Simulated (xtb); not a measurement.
# C3H6BN (SMILES C#CCBN): GFN1-xTB

We compute a geometry optimisation of C3H6BN. 

Program for the calculation: xtb 6.7.1.

4 further runs of the same task are left out: 4 set aside as unsound or not needed.

## Step 1: The system as given

C3H6BN: 11 atoms, total charge 0, spin state singlet. As SMILES, `C#CCBN`. All atoms were displaced at random from a relaxed shape. The run starts from this shape.

Bond lengths: C1–C2 1.390 Å, C2–C3 1.326 Å, C3–B4 1.643 Å, B4–N5 1.375 Å, C1–H6 0.890 Å, C3–H7 0.926 Å, C3–H8 1.130 Å, B4–H9 1.142 Å, N5–H10 0.966 Å, N5–H11 1.109 Å. Some angles: C1–C2–C3 169.7°, C2–C3–B4 114.1°, C3–B4–N5 115.2°, C2–C1–H6 177.0°, C2–C3–H7 116.6°, C2–C3–H8 100.1°, B4–C3–H7 113.1°, B4–C3–H8 106.9°, C3–B4–H9 119.6°, N5–B4–H9 125.1°.

## Step 2: A structure relaxation at GFN1-xTB

File struc.xyz:

```xyz
11

C     -1.453740     1.975650     1.470720
C     -0.846760     0.803740     1.034740
C     -0.063260    -0.201210     0.667840
B      0.101690    -0.364450    -0.958850
N      1.228400    -1.037740    -1.369360
H     -1.819990     2.748520     1.715280
H      0.736180    -0.292870     1.125470
H     -0.682260    -1.076770     1.025670
H     -0.721500     0.020270    -1.650530
H      1.449080    -1.128800    -2.305570
H      1.995720    -1.423360    -0.667840
```

Run with:

```sh
$ xtb struc.xyz --opt vtight -u 0 --gfn 1 > run.log 2> xtb.err
```

Output:

```text
* xtb version 6.7.1
[...]
          :  # basis functions                  32          :
[...]
          :  # electrons                        26          :
[...]
          :  Hamiltonian                  GFN1-xTB          :
[...]
          :  net charge                          0          :
          :  unpaired electrons                  0          :
[...]
   *** convergence criteria satisfied after 11 iterations ***
[...]
   *** GEOMETRY OPTIMIZATION CONVERGED AFTER 44 ITERATIONS ***
[...]
   *** convergence criteria satisfied after 3 iterations ***
[...]
         ::                     SUMMARY                     ::
         :::::::::::::::::::::::::::::::::::::::::::::::::::::
         :: total energy             -14.145448779387 Eh    ::
         :: gradient norm              0.000171225537 Eh/a0 ::
         :: HOMO-LUMO gap              5.549693318412 eV    ::
         ::.................................................::
         :: SCC energy               -14.416250944038 Eh    ::
         :: -> electrostatic           0.015552788853 Eh    ::
         :: repulsion energy           0.274012299496 Eh    ::
         :: dispersion energy         -0.003210134845 Eh    ::
         :: halogen bond corr.         0.000000000000 Eh    ::
         :: add. restraining           0.000000000000 Eh    ::
         :: total charge              -0.000000000000 e     ::
         :::::::::::::::::::::::::::::::::::::::::::::::::::::
[...]
        13        2.0000           -0.4210292             -11.4568 (HOMO)
        14                         -0.2170817              -5.9071 (LUMO)
[...]
     #   Z sym  total        # sym  WBO       # sym  WBO       # sym  WBO
 ---------------------------------------------------------------------------
     1   6 C    3.984 --     2 C    2.887     6 H    0.982
     2   6 C    3.982 --     1 C    2.887     3 C    1.044
     3   6 C    3.977 --     2 C    1.044     4 B    0.962     7 H    0.958
                             8 H    0.948
     4   5 B    3.400 --     5 N    1.397     3 C    0.962     9 H    0.954
     5   7 N    3.288 --     4 B    1.397    11 H    0.931    10 H    0.930
     6   1 H    0.994 --     1 C    0.982
     7   1 H    1.005 --     3 C    0.958
     8   1 H    1.010 --     3 C    0.948
     9   1 H    0.988 --     4 B    0.954
    10   1 H    0.963 --     5 N    0.930
    11   1 H    0.961 --     5 N    0.931
 ---------------------------------------------------------------------------
[...]
          | TOTAL ENERGY              -14.145448779387 Eh   |
          | GRADIENT NORM               0.000171225537 Eh/α |
          | HOMO-LUMO GAP               5.549693318412 eV   |
           -------------------------------------------------
[...]
```

Standard error:

```text
normal termination of xtb
```

It also wrote xtbopt.xyz:

```text
11
 energy: -14.145448779387 gnorm: 0.000171225537 xtb: 6.7.1
C           -1.19379974094948        1.95150117353689        1.25955559414207
C           -0.74654494207501        0.85722280495740        1.05457795517797
C           -0.19674447822107       -0.45993103303068        0.75385598309055
B           -0.02420340852347       -0.63515833866386       -0.81771084495511
N            1.25288501887979       -0.68834467533281       -1.36175586779350
H           -1.58927752581404        2.90950080679582        1.46754112926846
H            0.75597235780559       -0.57407632841035        1.28257048054803
H           -0.88458972424426       -1.21699947438971        1.14534677820946
H           -0.96236485017665       -0.70908811566604       -1.54125547513687
H            1.42297875897914       -0.78760765846255       -2.34566906863475
H            2.08924853433916       -0.62403916133492       -0.80948666391606
```

Wall time 0.55 s (1 thread of Intel Xeon at 2.70GHz, shared host).

Step by step:

| step | energy from the first frame kept (eV) |
| --- | --- |
| 0 | 0.0000 |
| 2 | -3.5545 |
| 4 | -3.5935 |
| 6 | -3.6003 |
| 8 | -3.6015 |
| 10 | -3.6021 |
| 12 | -3.6028 |
| 14 | -3.6038 |
| 16 | -3.6053 |
| 18 | -3.6062 |
| 20 | -3.6068 |
| 22 | -3.6069 |
| 24 | -3.6070 |
| 26 | -3.6072 |
| 28 | -3.6075 |
| 30 | -3.6078 |
| 32 | -3.6080 |
| 34 | -3.6081 |
| 36 | -3.6082 |
| 38 | -3.6083 |
| 40 | -3.6083 |
| 42 | -3.6083 |
| 43 | -3.6083 |

After the run. Bond lengths: C1–C2 1.200 Å, C2–C3 1.459 Å, C3–B4 1.591 Å, B4–N5 1.389 Å, C1–H6 1.057 Å, C3–H7 1.096 Å, C3–H8 1.095 Å, B4–H9 1.187 Å, N5–H10 1.003 Å, N5–H11 1.004 Å. Some angles: C1–C2–C3 177.9°, C2–C3–B4 110.1°, C3–B4–N5 119.4°, C2–C1–H6 178.5°, C2–C3–H7 108.8°, C2–C3–H8 108.3°, B4–C3–H7 111.8°, B4–C3–H8 110.2°, C3–B4–H9 121.6°, N5–B4–H9 119.0°.

## Step 3: Outcome

At GFN1-xTB:

| quantity | value |
| --- | --- |
| total energy at the end | -14.14545 Eh |
| dipole moment | 2.78 D |
| HOMO energy | -11.46 eV |
| LUMO energy | -5.91 eV |
| HOMO–LUMO gap | 5.55 eV |
| dispersion energy | -8.43 kJ/mol |

In words: At the final geometry: Bond lengths: C1–C2 1.200 Å, C2–C3 1.459 Å, C3–B4 1.591 Å, B4–N5 1.389 Å, C1–H6 1.057 Å, C3–H7 1.096 Å, C3–H8 1.095 Å, B4–H9 1.187 Å, N5–H10 1.003 Å, N5–H11 1.004 Å. Some angles: C1–C2–C3 177.9°, C2–C3–B4 110.1°, C3–B4–N5 119.4°, C2–C1–H6 178.5°, C2–C3–H7 108.8°, C2–C3–H8 108.3°, B4–C3–H7 111.8°, B4–C3–H8 110.2°, C3–B4–H9 121.6°, N5–B4–H9 119.0°. The optimisation took 44 steps and changed the energy by -3.608 eV. Mulliken charges run from -0.45 on N5 to +0.26 on B4.
